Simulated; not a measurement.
# EuCo2As2: the cost of one run

Program: an electronic-structure code. Level of theory: DFT PBEsol, scalar-relativistic, plane waves, PAW. These are calculated values, not measurements.

### 1 The structure to begin with

The structure is tetragonal, space group I4/mmm (No. 139). Conventional cell: a = 4.092 Å, b = 4.092 Å, c = 10.717 Å, α = 90.00°, β = 90.00°, γ = 90.00°. Around Eu (site symmetry 4/mmm) lie 8 As at 3.19 Å and 8 Co at 3.37 Å. Around Co (site symmetry -4m2) lie 4 As at 2.44 Å. As (site symmetry 4mm) has 4 Co at 2.44 Å and 1 As at 2.70 Å and 4 Eu at 3.19 Å in its first shell of neighbours.

Coordinates:

```xyz
5
Lattice="-2.0462 2.0462 5.3586 2.0462 -2.0462 5.3586 2.0462 2.0462 -5.3586" Properties=species:S:1:pos:R:3 pbc="T T T"
Eu    0.0000    0.0000    0.0000
Co    0.0000    2.0462    2.6793
Co    2.0462    0.0000    2.6793
As    0.0000    0.0000    4.0082
As    0.0000    0.0000    6.7090
```

Starting moments: Eu 7.00; Co 1.50 μB.

### 2 At the starting volume (PBEsol, 6×6×6 mesh)

File input.yaml:

```yaml
crystal:
  lattice:
    - [-2.04619553, 2.04619553, 5.35860117]
    - [2.04619553, -2.04619553, 5.35860117]
    - [2.04619553, 2.04619553, -5.35860117]
  atoms:
    - { symbol: Eu, position: [0.0, 0.0, 0.0], spin: 7.0 }
    - { symbol: Co, position: [0.75, 0.25, 0.5], spin: 1.5 }
    - { symbol: Co, position: [0.25, 0.75, 0.5], spin: 1.5 }
    - { symbol: As, position: [0.374, 0.374, 0.0] }
    - { symbol: As, position: [0.626, 0.626, 0.0] }
basis:
  ecutwfc: 420
kpoints:
  mp_grid: { grid: [6, 6, 6] }
hamiltonian:
  xc: pbesol
scf:
  occupations: { method: gaussian, width: 0.1 }
  lower_state_search: "off"
output:
  forces: true
  stress: true
  eigenvalues: true
  populations: true
  hubbard: { sites: [{ species: Eu, l: f }] }
magnetization:
  spin_polarized: true
```

Run with:

```sh
dft run input.yaml --threads 8 --pin off --max-ram 14336MiB --backend cpu --events-out ev --progress --plain --runs-dir out
```

**Question.** How long does this run take on 8 threads of Arm Neoverse V1, shared host, and how much memory does it need?

About 6.2 s, with a peak of 0.75 GiB.
